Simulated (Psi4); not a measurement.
**PBE/def2-SVP (core potential) run of InSiNH6 (SMILES N[SiH2][InH2])**

Aim: the energy change on altering one bond length of InSiNH6 at PBE/def2-SVP (core potential), from 2 runs. 

The results are computed with Psi4 1.11.

2 further runs of the same task are left out: 2 set aside as unsound or not needed. Runs told in other sessions of the task aren't counted.

**1. The system as given**

InSiNH6 has 9 atoms, charge 0, and is taken as a singlet. As SMILES, `N[SiH2][InH2]`. The shape is that of a PBE0-D4/def2-TZVP optimisation. This is one conformer, not always the lowest.

Bond lengths: N1–Si2 1.729 Å, Si2–In3 2.572 Å, N1–H4 1.007 Å, N1–H5 1.008 Å, Si2–H6 1.491 Å, Si2–H7 1.501 Å, In3–H8 1.735 Å, In3–H9 1.730 Å. Some angles: N1–Si2–In3 109.0°, N1–Si2–H6 107.5°, N1–Si2–H7 115.0°, In3–Si2–H6 111.6°, In3–Si2–H7 108.8°, Si2–N1–H4 119.3°, Si2–N1–H5 120.1°, Si2–In3–H8 120.6°, Si2–In3–H9 122.7°, H6–Si2–H7 104.9°.

**2. A single-point energy at PBE/def2-SVP (core potential)**

Input file job.json:

```json
{
  "schema_name": "qcschema_input",
  "schema_version": 1,
  "molecule": {
    "schema_name": "qcschema_molecule",
    "schema_version": 2,
    "symbols": ["N", "Si", "In", "H", "H", "H", "H", "H", "H"],
    "geometry": [-1.68469084, 1.11758403, -2.52542999, 0.70637963, 1.40595624, -0.3187968, 0.50493482, -2.37236218, 2.73273295, -2.07038394, -0.59375195, -3.26280113, -1.95718935, 2.48687958, -3.82197109, 0.32125344, 3.84842725, 1.03027868, 3.32383928, 1.57244111, -1.39972014, -1.04161704, -5.13400794, 1.87441934, 1.897474, -2.33135512, 5.6910992],
    "molecular_charge": 0,
    "molecular_multiplicity": 1,
    "fix_symmetry": "c1",
    "fix_com": true,
    "fix_orientation": true
  },
  "driver": "energy",
  "model": {
    "method": "pbe",
    "basis": "def2-SVP"
  },
  "keywords": {
    "puream": true,
    "e_convergence": 1e-09,
    "d_convergence": 1e-08,
    "scf_type": "pk",
    "dft_radial_points": 99,
    "dft_spherical_points": 590,
    "scf_properties": ["DIPOLE", "LOWDIN_CHARGES", "MAYER_INDICES"]
  }
}
```

The run is started by

```sh
$ psi4 --qcschema job.json -n 1 --memory 2200MB
```

stdout:

```text
[...]
    !!!  WARNING: ECP capability is in beta. Please check occupations closely.  !!!
[...]
  Running in c1 symmetry.
[...]
  Nuclear repulsion =  171.526686787740260
[...]
  Multiplicity = 1
[...]
  Nalpha       = 24
  Nbeta        = 24
[...]
    Number of basis functions: 88
[...]
   @RKS iter   1:  -537.25899814946615   -6.91355e-01   9.56934e-03 DIIS/ADIIS
[...]
   @RKS iter  13:  -537.60293512527585   -1.70530e-12   2.49985e-09 DIIS
[...]
    Orbital Energies [Eh]
    ---------------------
    Doubly Occupied:
       1A    -65.400683     2A    -13.973305     3A     -5.053305
       4A     -4.478903     5A     -3.468270     6A     -3.467562
       7A     -3.466916     8A     -2.927344     9A     -2.915013
      10A     -2.914575    11A     -0.758226    12A     -0.691261
      13A     -0.685005    14A     -0.684066    15A     -0.682326
      16A     -0.679020    17A     -0.474822    18A     -0.438511
      19A     -0.373542    20A     -0.345618    21A     -0.301878
      22A     -0.248476    23A     -0.228324    24A     -0.203564
[...]
  @RKS Final Energy:  -537.60293512527585
   => Energetics <=
    Nuclear Repulsion Energy =            171.5266867877402603
    One-Electron Energy =               -1155.7132630427850017
    Two-Electron Energy =                 493.0996851033606845
    DFT Exchange-Correlation Energy =     -46.5160439735917919
    Empirical Dispersion Energy =           0.0000000000000000
    VV10 Nonlocal Energy =                  0.0000000000000000
    Total Energy =                       -537.6029351252758488
[...]
 Multipole Moments:
 ------------------------------------------------------------------------------------
     Multipole            Electronic (a.u.)      Nuclear  (a.u.)        Total (a.u.)
 ------------------------------------------------------------------------------------
 L = 1.  Multiply by 2.5417464519 to convert [e a0] to [Debye]
 Dipole X            :         -9.3345419            9.1734866           -0.1610554
 Dipole Y            :         22.4887549          -22.4644973            0.0242577
 Dipole Z            :        -35.9367924           35.3575317           -0.5792607
 Magnitude           :                                                    0.6017227
[...]
```

The result, in JSON:

```text
{
 "driver": "energy",
 "model": {
  "method": "pbe",
  "basis": "def2-SVP"
 },
 "success": true,
 "return_result": -537.6029351252758,
 "properties": {
  "calcinfo_nbasis": 88,
  "calcinfo_nmo": 88,
  "calcinfo_nalpha": 24,
  "calcinfo_nbeta": 24,
  "calcinfo_natom": 9,
  "nuclear_repulsion_energy": 171.52668678774026,
  "return_energy": -537.6029351252758,
  "scf_one_electron_energy": -1155.713263042785,
  "scf_two_electron_energy": 493.0996851033607,
  "scf_xc_energy": -46.51604397359179,
  "scf_dipole_moment": [-0.16105535640794244, 0.024257658494086343, -0.5792607133451924],
  "scf_total_energy": -537.6029351252758,
  "scf_iterations": 13
 }
}
```

Run time: 12 s. Hardware: 1 thread of AMD EPYC 9R45 (Zen 5), shared host; peak memory 1.3 GiB.

**3. The distorted shape, same level**

Input file job.in:

```
memory 2.2 GB

molecule molecule1 {
  0 1
  N     -1.081293     0.568510    -1.511553
  Si     0.373800     0.744000    -0.168700
  In     0.267200    -1.255400     1.446100
  H     -1.285393    -0.337090    -1.901753
  H     -1.225493     1.293110    -2.197653
  H      0.170000     2.036500     0.545200
  H      1.758900     0.832100    -0.740700
  H     -0.551200    -2.716800     0.991900
  H      1.004100    -1.233700     3.011600
  symmetry c1
}

set basis def2-SVP
set puream true
set e_convergence 1e-09
set d_convergence 1e-08
set scf_type pk
set dft_radial_points 99
set dft_spherical_points 590

E, wfn = energy('pbe', return_wfn=True)
print_variables()
```

The run is started by

```sh
$ psi4 -n 1 job.in job.out
```

job.out:

```text
[...]
    !!!  WARNING: ECP capability is in beta. Please check occupations closely.  !!!
[...]
  Running in c1 symmetry.
[...]
  Nuclear repulsion =  165.300744294457957
[...]
  Multiplicity = 1
[...]
  Nalpha       = 24
  Nbeta        = 24
[...]
    Number of basis functions: 88
[...]
   @RKS iter   1:  -537.25142335727935   -8.77391e-01   9.36985e-03 DIIS/ADIIS
[...]
   @RKS iter  13:  -537.58537736030166   -2.27374e-12   3.94024e-09 DIIS
[...]
    Orbital Energies [Eh]
    ---------------------
    Doubly Occupied:
       1A    -65.419051     2A    -13.967494     3A     -5.068411
       4A     -4.485011     5A     -3.484057     6A     -3.482460
       7A     -3.482121     8A     -2.933421     9A     -2.921310
      10A     -2.920560    11A     -0.723315    12A     -0.697274
      13A     -0.691208    14A     -0.689987    15A     -0.688411
      16A     -0.685176    17A     -0.470640    18A     -0.411972
      19A     -0.374143    20A     -0.327291    21A     -0.304372
      22A     -0.252644    23A     -0.231297    24A     -0.186372
[...]
  @RKS Final Energy:  -537.58537736030166
   => Energetics <=
    Nuclear Repulsion Energy =            165.3007442944579566
    One-Electron Energy =               -1143.2026409121633606
    Two-Electron Energy =                 486.7551755094733608
    DFT Exchange-Correlation Energy =     -46.4386562520695421
    Empirical Dispersion Energy =           0.0000000000000000
    VV10 Nonlocal Energy =                  0.0000000000000000
    Total Energy =                       -537.5853773603016634
[...]
 Multipole Moments:
 ------------------------------------------------------------------------------------
     Multipole            Electronic (a.u.)      Nuclear  (a.u.)        Total (a.u.)
 ------------------------------------------------------------------------------------
 L = 1.  Multiply by 2.5417464519 to convert [e a0] to [Debye]
 Dipole X            :          8.5606879           -8.4671095            0.0935784
 Dipole Y            :        -41.5220891           41.5038544           -0.0182346
 Dipole Z            :         45.2677026          -45.5525695           -0.2848669
 Magnitude           :                                                    0.3003974
[...]
```

Run time: 12 s. Hardware: 1 thread of AMD EPYC 9R45 (Zen 5), shared host; peak memory 1.3 GiB.

**4. Summary of results**

Level: PBE/def2-SVP (core potential).

```
                                                          quantity          value
                                         first shape: total energy  -537.60294 Eh
                                        first shape: dipole moment         1.53 D
                                          first shape: HOMO energy       -5.54 eV
                                          first shape: LUMO energy       -2.61 eV
                                        first shape: HOMO–LUMO gap        2.93 eV
                                     distorted shape: total energy  -537.58538 Eh
                                    distorted shape: dipole moment         0.76 D
                                      distorted shape: HOMO energy       -5.07 eV
                                      distorted shape: LUMO energy       -2.73 eV
                                    distorted shape: HOMO–LUMO gap        2.34 eV
energy change with the N1–Si2 bond stretched from 1.729 to 1.988 Å       0.478 eV
```

What this shows: With the N1–Si2 bond stretched from 1.729 to 1.988 Å the energy rises by 0.48 eV (11.0 kcal/mol). The first shape isn't relaxed at this level, so the change isn't measured from a minimum.
